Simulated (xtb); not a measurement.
**CH7FGe2O (SMILES F[CH2][GeH2][O][GeH3]) at GFN2-xTB**

Aim: the vertical singlet–triplet gap of CH7FGe2O at GFN2-xTB, from 2 runs. 

The calculation is run with xtb 6.7.1.

18 further runs of the same task are left out: 18 set aside as unsound or not needed.

## 1. The structure to begin with

CH7FGe2O: 12 atoms, total charge 0, spin state singlet. SMILES: `F[CH2][GeH2][O][GeH3]`. The shape comes from GFN2-xTB, which is rough for such elements, and wasn't checked as a minimum. This is one conformer, not always the lowest.

Bond lengths: F1–C2 1.378 Å, C2–Ge3 1.985 Å, Ge3–O4 1.748 Å, O4–Ge5 1.742 Å, C2–H6 1.094 Å, C2–H7 1.094 Å, Ge3–H8 1.509 Å, Ge3–H9 1.509 Å, Ge5–H10 1.500 Å, Ge5–H11 1.496 Å, Ge5–H12 1.501 Å. Some angles: F1–C2–Ge3 109.2°, C2–Ge3–O4 102.0°, Ge3–O4–Ge5 147.1°, F1–C2–H6 107.0°, F1–C2–H7 107.0°, Ge3–C2–H6 112.2°, Ge3–C2–H7 112.2°, C2–Ge3–H8 113.7°, C2–Ge3–H9 113.8°, O4–Ge3–H8 108.3°.

## 2. Energy and forces at GFN2-xTB

File xcontrol:

```
$chrg 0
$spin 0
$end
```

File struc.tmol:

```
$coord
     -2.819074535455      4.587177886700      3.432498532770  f
     -1.005579962697      2.766766916326      3.004796818984  c
     -1.616755185924      1.174634861806     -0.335520873427  ge
      0.842137550178     -1.024137073241     -0.508600889182  o
      2.302782460946     -3.403623517586     -2.253044869346  ge
      0.831101549610      3.709929225127      3.094558809903  h
     -1.138011969511      1.405616086019      4.554221063087  h
     -1.363494090701      2.977622557312     -2.529568493163  h
     -4.092126333832     -0.229620621403     -0.503838779348  h
      0.444671454386     -5.510687043805     -2.632653053261  h
      4.467444839444     -4.137328582733     -0.590199263243  h
      3.146923120817     -2.316350694521     -4.732649003774  h
$end
```

Started as:

```sh
$ xtb struc.tmol --input xcontrol --json --gfn 2 --grad > out.txt
```

Standard output:

```text
* xtb version 6.7.1
[...]
          :  # basis functions                  39          :
[...]
          :  # electrons                        32          :
[...]
          :  Hamiltonian                  GFN2-xTB          :
[...]
          :  net charge                          0          :
          :  unpaired electrons                  0          :
[...]
   *** convergence criteria satisfied after 11 iterations ***
[...]
         ::                     SUMMARY                     ::
         :::::::::::::::::::::::::::::::::::::::::::::::::::::
         :: total energy             -18.383348699935 Eh    ::
         :: gradient norm              0.000487980056 Eh/a0 ::
         :: HOMO-LUMO gap              6.953530211577 eV    ::
         ::.................................................::
         :: SCC energy               -18.469671984346 Eh    ::
         :: -> isotropic ES            0.029430696387 Eh    ::
         :: -> anisotropic ES         -0.003403692999 Eh    ::
         :: -> anisotropic XC         -0.001129788635 Eh    ::
         :: -> dispersion             -0.006636023596 Eh    ::
         :: repulsion energy           0.086323284411 Eh    ::
         :: add. restraining           0.000000000000 Eh    ::
         :: total charge              -0.000000000000 e     ::
         :::::::::::::::::::::::::::::::::::::::::::::::::::::
[...]
        16        2.0000           -0.4221305             -11.4868 (HOMO)
        17                         -0.1665929              -4.5332 (LUMO)
[...]
     #   Z          covCN         q      C6AA      α(0)
     1   9 f        0.795    -0.245    11.710     4.042
     2   6 c        3.515     0.051    21.078     6.779
     3  32 ge       3.603     0.245   167.367    23.258
     4   8 o        1.562    -0.414    21.190     6.211
     5  32 ge       3.648     0.220   167.539    23.253
     6   1 h        0.924     0.071     2.078     2.254
     7   1 h        0.924     0.071     2.079     2.255
     8   1 h        0.936     0.007     2.944     2.683
     9   1 h        0.936     0.006     2.945     2.683
    10   1 h        0.938    -0.006     3.158     2.778
    11   1 h        0.939     0.001     3.036     2.724
    12   1 h        0.938    -0.006     3.163     2.781
[...]
     #   Z sym  total        # sym  WBO       # sym  WBO       # sym  WBO
 ---------------------------------------------------------------------------
     1   9 f    1.038 --     2 c    0.936
     2   6 c    3.867 --     7 h    0.957     6 h    0.957     1 f    0.936
                             3 ge   0.839
     3  32 ge   3.654 --     4 o    1.060     2 c    0.839     9 h    0.818
                             8 h    0.817
     4   8 o    2.363 --     5 ge   1.073     3 ge   1.060
     5  32 ge   3.579 --     4 o    1.073    12 h    0.833    10 h    0.833
                            11 h    0.832
     6   1 h    0.995 --     2 c    0.957
     7   1 h    0.995 --     2 c    0.957
     8   1 h    1.000 --     3 ge   0.817
     9   1 h    1.000 --     3 ge   0.818
    10   1 h    0.999 --     5 ge   0.833
[...]
molecular dipole:
                 x           y           z       tot (Debye)
 q only:        0.328      -0.600      -0.492
   full:        0.384      -0.519      -0.286       1.795
molecular quadrupole (traceless):
[...]
          | TOTAL ENERGY              -18.383348699935 Eh   |
          | GRADIENT NORM               0.000487980056 Eh/α |
          | HOMO-LUMO GAP               6.953530211577 eV   |
           -------------------------------------------------
[...]
```

Standard error:

```text
normal termination of xtb
```

Run time: 0.093 s. Hardware: 1 thread of AMD EPYC, shared host.

## 3. The triplet, same level

File xcontrol:

```
$chrg 0
$spin 2
$end
```

File in.coord:

```
$coord angs
    -1.4917900     2.4274300     1.8164000  F
    -0.5321300     1.4641100     1.5900700  C
    -0.8555500     0.6215900    -0.1775500  Ge
     0.4456400    -0.5419500    -0.2691400  O
     1.2185800    -1.8011200    -1.1922600  Ge
     0.4398000     1.9632100     1.6375700  H
    -0.6022100     0.7438200     2.4099900  H
    -0.7215300     1.5756900    -1.3385900  H
    -2.1654600    -0.1215100    -0.2666200  H
     0.2353100    -2.9161300    -1.3931400  H
     2.3640700    -2.1893800    -0.3123200  H
     1.6652800    -1.2257600    -2.5044100  H
$end
```

Started as:

```sh
$ xtb --input xcontrol --gfn 2 --grad -- in.coord > in.out
```

Standard output (excerpt; [...] marks lines left out):

```text
* xtb version 6.7.1
[...]
          :  # basis functions                  39          :
[...]
          :  # electrons                        32          :
[...]
          :  Hamiltonian                  GFN2-xTB          :
[...]
          :  net charge                          0          :
          :  unpaired electrons                  2          :
[...]
   *** convergence criteria satisfied after 24 iterations ***
[...]
         ::                     SUMMARY                     ::
         :::::::::::::::::::::::::::::::::::::::::::::::::::::
         :: total energy             -18.117050361791 Eh    ::
         :: gradient norm              0.094364150645 Eh/a0 ::
         :: HOMO-LUMO gap              0.932686783609 eV    ::
         ::.................................................::
         :: SCC energy               -18.203373646205 Eh    ::
         :: -> isotropic ES            0.028865042113 Eh    ::
         :: -> anisotropic ES         -0.001677880882 Eh    ::
         :: -> anisotropic XC          0.001851601576 Eh    ::
         :: -> dispersion             -0.006368716478 Eh    ::
         :: repulsion energy           0.086323284414 Eh    ::
         :: add. restraining           0.000000000000 Eh    ::
         :: total charge              -0.000000000000 e     ::
         :::::::::::::::::::::::::::::::::::::::::::::::::::::
[...]
        17        1.0000           -0.1468166              -3.9951 (HOMO)
        18                         -0.1125410              -3.0624 (LUMO)
[...]
molecular dipole:
                 x           y           z       tot (Debye)
 q only:        0.283      -0.517      -0.430
   full:        0.280      -0.172       0.105       0.877
molecular quadrupole (traceless):
[...]
          | TOTAL ENERGY              -18.117050361791 Eh   |
          | GRADIENT NORM               0.094364150645 Eh/α |
          | HOMO-LUMO GAP               0.932686783609 eV   |
           -------------------------------------------------
[...]
```

Standard error:

```text
normal termination of xtb
```

Run time: 0.11 s. Hardware: 1 thread of AMD EPYC, shared host.

## 4. What came out

At GFN2-xTB:

| quantity | value |
| --- | --- |
| singlet: total energy | -18.38335 Eh |
| singlet: dipole moment | 1.79 D |
| singlet: HOMO energy | -11.49 eV |
| singlet: LUMO energy | -4.53 eV |
| singlet: HOMO–LUMO gap | 6.95 eV |
| singlet: dispersion energy | -17.42 kJ/mol |
| singlet: largest force on an atom | 0.013 eV/Å |
| singlet: mean polarisability (D4 model) | 81.7 bohr³ |
| triplet: total energy | -18.11705 Eh |
| triplet: dipole moment | 0.88 D |
| triplet: HOMO energy (partly filled) | -4.00 eV |
| triplet: LUMO energy | -3.06 eV |
| triplet: dispersion energy | -16.72 kJ/mol |
| triplet: largest force on an atom | 3.753 eV/Å |
| triplet: mean polarisability (D4 model) | 80.7 bohr³ |
| vertical energy of the triplet above the singlet | 7.246 eV |

In words: The method runs without spin polarisation, so open shells lack the exchange term that lowers high spin: such gaps come out too high and can have the wrong sign. At this shape the triplet lies 7.25 eV (699 kJ/mol) above the singlet. Mulliken charges (triplet) run from -0.37 on O4 to +0.14 on Ge3.
